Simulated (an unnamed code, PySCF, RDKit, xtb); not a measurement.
# Which structure has the formula C2H2BFLi+?

Given the formula C2H2BFLi+ (charge +1) and nothing else, which arrangement of the atoms is the most stable in the gas at 298.15 K, and what are its properties?

The funnel: GFN2-xTB relaxations, single points with a density functional, relaxations at B3LYP/6-31G*, harmonic vibrations, and a last energy at a higher level. All values are calculated.

7 further runs of the same task are left out: 7 set aside as unsound or not needed.

### Step 1. Possible bonding patterns

All bonding patterns within simple valence rules are listed by program: one Lewis structure each, at most two rings and one unusual centre or charged pair. O–O, O–halogen and N–halogen bonds and N–N–N chains are not drawn. That gives 107 candidates.

c009 [Li][BH2-]/[C+]=[C+]\F; c021 [CH+]=[CH][Li-][B+]F; c025 [Li][B@@H-]1[CH+][C+]1F; c033 [Li][C@H](F)C=[B+]; c048 F[B+][C@@H]1[Li-][CH+]1; c053 [Li][C+](F)[BH-]=[CH+]; c056 [BH+][C@@H]1[Li-][C+]1F; c063 [B+]=[C+][Li-][CH2]F; c075 [Li][C+]1CB1F; c081 [Li]/[B]=[C+]/CF; c102 F[C@@H]1[Li-][B+][CH+]1; c130 [Li]/[CH]=C(\[BH+])F; c164 [Li]/[C+]=C(\B)F; c177 [BH+][C@]1(F)[Li-][CH+]1; c182 [Li][C@]1(F)[B+]C1; c186 [Li]/[C+]=C/BF; c194 [Li]/[B-]([CH2+])=[C+]/F; c199 [Li][B-](=[CH+])[CH+]F; c210 [Li][C@H]1[B+][C@@H]1F; c212 [Li]/[C](F)=B\[CH2+]; c230 [Li][C@]1(F)B[CH+]1; c232 [BH+][Li-]/[C+]=C\F; c235 F[CH+][C@@H]1[Li-][B+]1; c236 [Li][C@@H]1[CH+]B1F; c242 [Li][BH]/[C+]=C/F; c248 [BH+][Li-]/[C+]=C/F; c254 [Li][CH+][B-](=[CH+])F; c258 [B+]=[C](F)[Li-][CH2+]; c296 C=[C+][Li-][B+]F; c299 [Li]/[C+]=C(/B)F; c304 [Li]/[C](F)=C\[BH+]; c319 [F][Li-][C+]1[B+]C1; c327 F[C+]1[Li-][B+]C1; c332 [BH+][Li-]/[CH]=[C+]\F; c341 [Li]/[CH]=C\[B+]F; c362 [Li]/[CH]=C/[B+]F; c365 [Li][C](=C)[B+]F; c370 [BH+]/C=[C+]\[Li-][F]; c382 C=[C+][B+][Li-][F]; c387 [Li][B+]C(=C)F; and 67 more.

Candidates are built by distance geometry, with a force field where one applies, in up to four conformers (letters a to d). 10 starts with atoms placed at random are added, to find patterns that the rules miss.

### Step 2. First filter: tight binding

All 134 starts are relaxed the same way. One of them, c248a (enumerated, embedded by distance geometry and UFF), in full:

Input file start.xyz:

```xyz
7
c248a
C      0.763754    -0.973534    -0.590395
C      2.017003    -1.102843    -0.081117
B     -2.516189    -2.101584    -0.171863
F      2.800812    -2.100372    -0.482326
Li    -1.019912    -0.780848    -1.359177
H      0.760054    -3.688343     1.356141
H      2.334910    -0.356490     0.644362
```

The run is started by

```console
$ xtb start.xyz --gfn 2 --opt --chrg 1
```

What it wrote, shortened:

```text
* xtb version 6.7.1
[...]
          :  # basis functions                  22          :
[...]
          :  # electrons                        20          :
[...]
          :  Hamiltonian                  GFN2-xTB          :
[...]
          :  net charge                          1          :
          :  unpaired electrons                  0          :
[...]
   *** convergence criteria satisfied after 146 iterations ***
[...]
   *** GEOMETRY OPTIMIZATION CONVERGED AFTER 49 ITERATIONS ***
[...]
   *** convergence criteria satisfied after 3 iterations ***
[...]
         ::                     SUMMARY                     ::
         :::::::::::::::::::::::::::::::::::::::::::::::::::::
         :: total energy             -11.036050647392 Eh    ::
         :: gradient norm              0.000040799914 Eh/a0 ::
         :: HOMO-LUMO gap              2.309687249136 eV    ::
         ::.................................................::
         :: SCC energy               -11.178583876658 Eh    ::
         :: -> isotropic ES            0.142644205357 Eh    ::
         :: -> anisotropic ES         -0.004816577844 Eh    ::
         :: -> anisotropic XC         -0.002280921060 Eh    ::
         :: -> dispersion             -0.002326682851 Eh    ::
         :: repulsion energy           0.142533229266 Eh    ::
         :: add. restraining           0.000000000000 Eh    ::
         :: total charge               1.000000000000 e     ::
         :::::::::::::::::::::::::::::::::::::::::::::::::::::
[...]
        10        2.0000           -0.5813356             -15.8189 (HOMO)
        11                         -0.4964562             -13.5093 (LUMO)
[...]
     #   Z          covCN         q      C6AA      α(0)
     1   6          2.627    -0.185    32.830     9.372
     2   6          2.715     0.189    23.949     8.011
     3   5          2.474     0.222    20.495     8.005
     4   9          0.789    -0.092    10.174     3.768
     5   3          1.381     0.700    30.606    16.735
     6   1          0.945     0.053     2.279     2.360
     7   1          0.925     0.113     1.674     2.023
[...]
     #   Z sym  total        # sym  WBO       # sym  WBO       # sym  WBO
 ---------------------------------------------------------------------------
     1   6      3.946 --     3      1.919     2      1.670     5      0.257
     2   6      3.881 --     1      1.670     4      1.091     7      0.926
                             3      0.150
     3   5      3.310 --     1      1.919     6      0.944     5      0.181
                             2      0.150
     4   9      1.306 --     2      1.091
     5   3      0.553 --     1      0.257     3      0.181
     6   1      0.997 --     3      0.944
     7   1      0.987 --     2      0.926
 ---------------------------------------------------------------------------
[...]
molecular dipole:
                 x           y           z       tot (Debye)
 q only:       -1.269      -1.597      -1.005
   full:       -1.530      -1.132      -1.220       5.747
molecular quadrupole (traceless):
[...]
          | TOTAL ENERGY              -11.036050647392 Eh   |
          | GRADIENT NORM               0.000040799914 Eh/α |
          | HOMO-LUMO GAP               2.309687249136 eV   |
           -------------------------------------------------
[...]
```

### Step 3. The minima found

117 of the 134 relaxations converged; 75 ended on a minimum already found. 42 distinct structures remain, the lowest 22 here:

| label | start | SMILES after | spin | energy (kcal/mol) | note |
| --- | --- | --- | --- | --- | --- |
| c974a | drawn and random | [Li][F][BH][C][CH] ‡ | singlet | 0.0 | bonds changed |
| c254b | drawn | [Li][F][B]1[CH][CH]1 ‡ | singlet | 14.1 | bonds changed |
| c974b | drawn and random | [F][BH][C]1[Li][CH]1 ‡ | singlet | 19.4 | bonds changed |
| c577a | drawn and random | [Li][F][B][C][CH2] ‡ | singlet | 24.4 | bonds changed |
| c431a | drawn and random | [Li][C](=C)[B+]F | singlet | 33.7 | bonds changed |
| c491a | drawn | [Li][F][C]1[BH][CH]1 ‡ | singlet | 38.6 | bonds changed |
| c827b | drawn | [Li]1[C][CH][BH][F]1 ‡ | singlet | 40.4 | bonds changed |
| c694a | drawn | [Li][F][C][C][BH2] ‡ | singlet | 42.7 | bonds changed |
| c827a | drawn | [Li]/[C+]=C\BF | singlet | 44.6 |  |
| c902a | drawn | [Li][F][CH][C][BH] ‡ | singlet | 45.9 | bonds changed |
| c610a | drawn | [Li][F][CH][C][BH] ‡ | singlet | 47.5 | bonds changed |
| c048a | drawn | [Li][CH][CH][B][F] ‡ | singlet | 47.6 | bonds changed |
| c904a | drawn | [F][C][C]1[Li][H][BH]1 ‡ | singlet | 54.2 | bonds changed |
| c341a | drawn | [Li]/[CH]=C\[B+]F | singlet | 54.8 |  |
| c189 | random and drawn | [F][C]1[BH]2[Li][CH]21 ‡ | singlet | 55.8 |  |
| c248a | drawn | [F][CH][C]1[Li][BH]1 ‡ | singlet | 61.5 | bonds changed |
| c708a | drawn | [H][H].[Li][C][C][B][F] ‡ | singlet | 71.3 | fell apart |
| c299a | drawn | [Li][C+]1[BH2-][C+]1F | singlet | 73.4 | bonds changed |
| c056a | drawn | [BH][CH][C]1[Li][F]1 ‡ | singlet | 74.4 | bonds changed |
| c370a | drawn | [BH][CH][C]1[Li][F]1 ‡ | singlet | 75.6 | bonds changed |
| c380 | random | [BH][C][C][Li][FH] ‡ | singlet | 76.5 |  |
| c523a | drawn | [Li][B+]/C=C\F | singlet | 79.0 |  |

‡ marks the bonded skeleton alone, with all bonds drawn single: no Lewis structure was assigned that passes a check against the bond lengths.

### Step 4. Second filter: single points

A choice of the minima (the low ones first, few conformers of a pattern, up to a cap) and the lowest that fell apart get a single point at r2SCAN-D4/def2-SVP on the tight-binding geometry, and one at HF/STO-3G for comparison. The lowest singlets are also tried as triplets at the same geometry (label ending in t). The first, c974a:

Input file input.yaml:

```yaml
crystal:
  periodic: [false, false, false]
  atoms:
    - {symbol: C, position_ang: [0.918996, -2.358954, 0.134599]}
    - {symbol: C, position_ang: [0.615645, -3.506294, 0.366163]}
    - {symbol: B, position_ang: [1.337219, -0.957146, -0.139235]}
    - {symbol: F, position_ang: [0.359071, -0.060567, -0.557598]}
    - {symbol: Li, position_ang: [-0.890149, 0.976827, -1.065086]}
    - {symbol: H, position_ang: [0.354840, -4.508128, 0.569522]}
    - {symbol: H, position_ang: [2.413965, -0.519726, -0.039870]}
basis:
  gaussian:
    orbitals: def2-SVP
scf:
  lower_state_search: "off"
hamiltonian:
  xc: {name: r2SCAN}
  dispersion: d4
total_charge: 1
```

The run is started by

```console
$ dft run input.yaml --threads 1 --pin off --max-ram 2610MiB --events-out events.jsonl --progress --plain --runs-dir runs
```

What it wrote, shortened:

```text
Warning: RAYON_NUM_THREADS=1 ignored (pool sized by the plan → 1); use --threads N
Functional definition: r2SCAN
  name "r2SCAN"
[...]
870 factors; their error is unknown
[...]
mean field -5691.02381142 eV, -209.1412675551 hartree, gradient 4.4e-6 eV, S^2 0.000000; 0 other end points of the search recorded, 0 dependent functions left out
reference -5691.02383012 eV, -209.1412682426 hartree; 15, 15 occupied and 60, 60 virtual orbitals, 870 factors
Total energy: -5691.04669396 eV, -209.1421084729 hartree
Checks for a lower state left out: stability, starts, cluster_reference, orbital_swaps, neighbouring_geometries, increment
```

Wall time 1.7 s (1 thread of Arm Neoverse V2, shared host).

Relative energies in kcal/mol, each column from its lowest structure that stays in one piece:

| label | SMILES | spin | GFN2-xTB | HF/STO-3G | r2SCAN-D4/def2-SVP |
| --- | --- | --- | --- | --- | --- |
| c254b | [Li][F][B]1[CH][CH]1 ‡ | singlet | 14.1 | 0.0 | 0.0 |
| c974a | [Li][F][BH][C][CH] ‡ | singlet | 0.0 | 7.2 | 8.2 |
| c974b | [F][BH][C]1[Li][CH]1 ‡ | singlet | 19.4 | 28.9 | 17.1 |
| c577a | [Li][F][B][C][CH2] ‡ | singlet | 24.4 | 57.8 | 39.7 |
| c708a | [H][H].[Li][C][C][B][F] ‡ | singlet | 71.3 | 105.7 | 71.8 |
| c974at | [Li][F][BH][C][CH] ‡ | triplet | – | – | 97.2 |
| c254bt | [Li][F][B]1[CH][CH]1 ‡ | triplet | – | – | 121.1 |
| c974bt | [F][BH][C]1[Li][CH]1 ‡ | triplet | – | – | 126.9 |

‡ marks the bonded skeleton alone, with all bonds drawn single: no Lewis structure was assigned that passes a check against the bond lengths.

### Step 5. Relaxing the best candidates

3 candidates are relaxed at B3LYP/6-31G* (chosen among the lowest in one piece). The first, c254b:

Input file input.yaml:

```yaml
basis:
  gaussian:
    orbitals: 6-31G_st_-spherical.json
crystal:
  periodic: [false, false, false]
  atoms:
    - {symbol: C, position_ang: [0.718294, -1.706408, 1.089677]}
    - {symbol: C, position_ang: [1.851549, -1.495381, 0.344213]}
    - {symbol: B, position_ang: [0.565020, -1.550993, -0.363539]}
    - {symbol: F, position_ang: [-0.204935, -1.497691, -1.520348]}
    - {symbol: Li, position_ang: [-1.135871, -1.431961, -2.933261]}
    - {symbol: H, position_ang: [0.458873, -1.856062, 2.115911]}
    - {symbol: H, position_ang: [2.903547, -1.401012, 0.509761]}
total_charge: 1
hamiltonian:
  xc: {name: B3LYP}
scf:
  lower_state_search: "off"
relax:
  f_tol: 0.003
```

The basis set 6-31G* is read from a file made from the Basis Set Exchange's data (not shown).

The run is started by

```console
$ dft run input.yaml --threads 1 --pin off --max-ram 2610MiB --events-out events.jsonl --progress --plain --runs-dir runs
```

What it wrote, shortened:

```text
Warning: RAYON_NUM_THREADS=1 ignored (pool sized by the plan → 1); use --threads N
[...]
Functional definition: B3LYP
  name "B3LYP"
[...]
845 factors; integrals over basis functions are off by at most 3.3e-4 eV
[...]
mean field -5698.78523379 eV, -209.4264945664 hartree, gradient 1.8e-6 eV, S^2 0.000000; 0 other end points of the search recorded, 0 dependent functions left out
[...]
reference -5698.78554987 eV, -209.4265061822 hartree; 15, 15 occupied and 59, 59 virtual orbitals, 845 factors
relax step   1: F+E_penalty+E_count = -5698.78523379 eV  Δ(F+E_penalty+E_count) = +0.000e0 eV  max|allowed force component| = 1.275e0 eV/Å  Δτ_max = 0.0000 Å  (13 SCF iters, accepted)
[...]
relax step   5: F+E_penalty+E_count = -5698.83004571 eV  Δ(F+E_penalty+E_count) = -9.079e-5 eV  max|allowed force component| = 1.528e-2 eV/Å  Δτ_max = 0.0027 Å  (12 SCF iters, accepted)
[...]
relax step   6: F+E_penalty+E_count = -5698.83008220 eV  Δ(F+E_penalty+E_count) = -3.649e-5 eV  max|allowed force component| = 6.806e-4 eV/Å  Δτ_max = 0.0029 Å  (13 SCF iters, accepted)
Total energy: -5698.83039605 eV, -209.4281542487 hartree
Atom 0 at     0.711144    -1.706434     1.083165 Å, force     0.000547    -0.000001    -0.000301 eV/Å
Atom 1 at     1.848694    -1.494763     0.336361 Å, force    -0.000426    -0.000171     0.000346 eV/Å
Atom 2 at     0.577518    -1.551836    -0.346312 Å, force    -0.000440     0.000099    -0.000681 eV/Å
Atom 3 at    -0.192440    -1.498376    -1.504127 Å, force     0.000408    -0.000014     0.000381 eV/Å
Atom 4 at    -1.160828    -1.430430    -2.967876 Å, force    -0.000116    -0.000012     0.000067 eV/Å
Atom 5 at     0.459758    -1.857046     2.125765 Å, force     0.000164     0.000089    -0.000074 eV/Å
Atom 6 at     2.912631    -1.400622     0.515437 Å, force    -0.000137     0.000011     0.000263 eV/Å
Dipole moment:    -1.093849     0.076480    -1.650621 e Å
Checks for a lower state left out: stability, starts, cluster_reference, orbital_swaps, neighbouring_geometries, increment
```

It took 12 s on 1 thread of Arm Neoverse V2, shared host.

Energy change by step (eV): 0.0000, -0.0338, -0.0441, -0.0447, -0.0448, -0.0448.

After the run. Bond lengths: C1–C2 1.377 Å, C1–B3 1.444 Å, C2–B3 1.444 Å, B3–F4 1.391 Å, F4–Li5 1.756 Å, C1–H6 1.083 Å, C2–H7 1.083 Å. Angles: C1–C2–B3 61.5°, C2–C1–B3 61.5°, C1–B3–C2 57.0°, C1–B3–F4 151.5°, C2–B3–F4 151.5°, B3–F4–Li5 179.9°, C1–C2–H7 137.3°, B3–C2–H7 161.2°, C2–C1–H6 137.3°, B3–C1–H6 161.2°.

### Step 6. Ranking at B3LYP/6-31G*

| label | spin | r2SCAN-D4/def2-SVP (kcal/mol) | B3LYP/6-31G*, relaxed (kcal/mol) | time |
| --- | --- | --- | --- | --- |
| c254b | singlet | 0.0 | 0.0 | 12 s |
| c974a | singlet | 8.2 | 3.0 | 17 s |
| c974b | singlet | 17.1 | 10.7 | 35 s |

c254b: Bond lengths: C1–C2 1.377 Å, C1–B3 1.444 Å, C2–B3 1.444 Å, B3–F4 1.391 Å, F4–Li5 1.756 Å, C1–H6 1.083 Å, C2–H7 1.083 Å. Angles: C1–C2–B3 61.5°, C2–C1–B3 61.5°, C1–B3–C2 57.0°, C1–B3–F4 151.5°, C2–B3–F4 151.5°, B3–F4–Li5 179.9°, C1–C2–H7 137.3°, B3–C2–H7 161.2°, C2–C1–H6 137.3°, B3–C1–H6 161.2°.

c974a: Bond lengths: C1–C2 1.217 Å, C1–B3 1.485 Å, B3–F4 1.413 Å, F4–Li5 1.758 Å, C2–H6 1.071 Å, B3–H7 1.182 Å. Angles: C2–C1–B3 177.1°, C1–B3–F4 117.0°, B3–F4–Li5 175.6°, C1–C2–H6 179.6°, C1–B3–H7 129.2°, F4–B3–H7 113.7°.

c974b: Bond lengths: C1–C2 1.221 Å, C1–B3 1.538 Å, B3–F4 1.301 Å, C1–Li5 2.227 Å, C2–H6 1.074 Å, B3–H7 1.208 Å. Angles: C2–C1–B3 173.4°, C2–C1–Li5 85.4°, B3–C1–Li5 88.1°, C1–B3–F4 122.2°, C1–C2–H6 174.0°, C1–B3–H7 118.2°, F4–B3–H7 119.6°.

### Step 7. Harmonic analysis of the finalists

The lowest few in one piece go on as finalists. Harmonic vibrations at B3LYP/6-31G* test each finalist and give the zero-point energy and the thermal terms. The first, c254b:

Input file input.yaml:

```yaml
crystal:
  periodic: [false, false, false]
  atoms:
    - {symbol: C, position_ang: [0.711144, -1.706434, 1.083165]}
    - {symbol: C, position_ang: [1.848694, -1.494763, 0.336361]}
    - {symbol: B, position_ang: [0.577518, -1.551836, -0.346312]}
    - {symbol: F, position_ang: [-0.192440, -1.498376, -1.504127]}
    - {symbol: Li, position_ang: [-1.160828, -1.430430, -2.967876]}
    - {symbol: H, position_ang: [0.459758, -1.857046, 2.125765]}
    - {symbol: H, position_ang: [2.912631, -1.400622, 0.515437]}
basis:
  gaussian:
    orbitals: 6-31G_st_-spherical.json
total_charge: 1
magnetization:
  spin_polarized: false
hamiltonian:
  xc: {name: B3LYP}
scf:
  lower_state_search: off
phonons: {}
```

The basis set 6-31G* is read from a file made from the Basis Set Exchange's data (not shown).

The run is started by

```console
$ dft run input.yaml --threads 1 --pin off --max-ram 2610MiB --events-out events.jsonl --progress --plain --runs-dir runs
```

What it wrote, shortened:

```text
Warning: RAYON_NUM_THREADS=1 ignored (pool sized by the plan → 1); use --threads N
[... 2 set-up lines as earlier in the session ...]
[...]
844 factors; integrals over basis functions are off by at most 3.6e-4 eV
[...]
mean field -5698.83008212 eV, -209.4281427123 hartree, gradient 2.1e-6 eV, S^2 0.000000; 0 other end points of the search recorded, 0 dependent functions left out
[...]
reference -5698.83039597 eV, -209.4281542458 hartree; 15, 15 occupied and 59, 59 virtual orbitals, 844 factors
[...]
844 factors; integrals over basis functions are off by at most 3.6e-4 eV
[...]
mean field -5698.82996236 eV, -209.4281383111 hartree, gradient 1.9e-6 eV, S^2 0.000000; 0 other end points of the search recorded, 0 dependent functions left out
[...]
reference -5698.83027630 eV, -209.4281498481 hartree; 15, 15 occupied and 59, 59 virtual orbitals, 844 factors
[...]
844 factors; integrals over basis functions are off by at most 3.6e-4 eV
[...]
Total energy: -5698.83039597 eV, -209.4281542458 hartree
Atom 0 at     0.711144    -1.706434     1.083165 Å, force     0.000533    -0.000006    -0.000273 eV/Å
Atom 1 at     1.848694    -1.494763     0.336361 Å, force    -0.000454    -0.000176     0.000330 eV/Å
Atom 2 at     0.577518    -1.551836    -0.346312 Å, force    -0.000414     0.000105    -0.000671 eV/Å
Atom 3 at    -0.192440    -1.498376    -1.504127 Å, force     0.000399    -0.000015     0.000369 eV/Å
Atom 4 at    -1.160828    -1.430430    -2.967876 Å, force    -0.000117    -0.000012     0.000066 eV/Å
Atom 5 at     0.459758    -1.857046     2.125765 Å, force     0.000169     0.000090    -0.000087 eV/Å
Atom 6 at     2.912631    -1.400622     0.515437 Å, force    -0.000116     0.000014     0.000266 eV/Å
Dipole moment:    -1.093849     0.076480    -1.650621 e Å
Vibrations: 48.27 57.02 383.57 395.03 487.84 754.97 823.50 940.58 1001.69 1038.14 1288.78 1322.22 1665.54 3263.82 3281.20 cm⁻¹, zero-point energy 1.038502 eV
Checks for a lower state left out: stability, starts, cluster_reference, orbital_swaps, neighbouring_geometries, increment
```

It took 63 s on 1 thread of Arm Neoverse V2, shared host.

### Step 8. Zero-point energy and free-energy terms

At 298.15 K and 1 atm, ideal gas, rigid rotor and harmonic oscillator:

| label | SMILES | spin | point group | lowest mode (cm⁻¹) | zero-point (kcal/mol) | G − E (kcal/mol) |
| --- | --- | --- | --- | --- | --- | --- |
| c254b | [Li][F][B]1[CH][CH]1 ‡ | singlet | C2v | 48 | 23.9 | 6.0 |
| c974a | [Li][F][BH][C][CH] ‡ | singlet | Cs | 41 | 22.3 | 3.4 |
| c974b | [F][BH][C]1[Li][CH]1 ‡ | singlet | Cs | 89 | 22.3 | 4.0 |

‡ marks the bonded skeleton alone, with all bonds drawn single: no Lewis structure was assigned that passes a check against the bond lengths.

### Step 9. Last filter: a higher level

Each finalist gets a single point at CCSD(T)/def2-TZVP.

c254b, CCSD(T)/def2-TZVP:

Changes to input.yaml since step 7:

```diff
@@ -11,11 +11,4 @@
 basis:
-  gaussian:
-    orbitals: 6-31G_st_-spherical.json
+  gaussian: {orbitals: def2-TZVP}
 total_charge: 1
-magnetization:
-  spin_polarized: false
-hamiltonian:
-  xc: {name: B3LYP}
-scf:
-  lower_state_search: off
-phonons: {}
+correlation: {method: ccsd_t, frozen_orbitals: {C: 1, B: 1, F: 1, Li: 0, H: 0}}
```

The run is started by

```console
$ dft run input.yaml --threads 1 --pin off --max-ram 2610MiB --events-out events.jsonl --progress --plain --runs-dir runs
```

What it wrote, shortened:

```text
Warning: RAYON_NUM_THREADS=1 ignored (pool sized by the plan → 1); use --threads N
Functional definition: HF
  name "HF"
[...]
1045 factors; integrals over basis functions are off by at most 1.2e-3 eV
[...]
mean field -5670.36406461 eV, -208.3820358637 hartree, gradient 3.5e-6 eV, S^2 0.000000; 0 other end points of the search recorded, 0 dependent functions left out
4 core orbitals not correlated: weight in the atoms' cores, before any rotation towards them, 1.000 or more for the frozen orbitals, at most 0.000 for the correlated occupied ones
reference -5670.36406461 eV, -208.3820358637 hartree; 11, 11 occupied and 135, 135 virtual orbitals, 1045 factors
second order -18.02039112 eV of doubles, -0.00000000 eV of singles
cycle   1  -18.15696944 eV  change   -1.4e-1 eV  update   8.2e-2
[...]
cycle   9  -18.61821288 eV  change   -6.4e-6 eV  update   1.3e-5
perturbative correction -0.72328299 eV, -0.0265801596 hartree
Total energy: -5689.70556048 eV, -209.0928227265 hartree
```

It took 31 s on 1 thread of Arm Neoverse V2, shared host; peak memory 1.1 GiB.

[end of part 1 of 2]
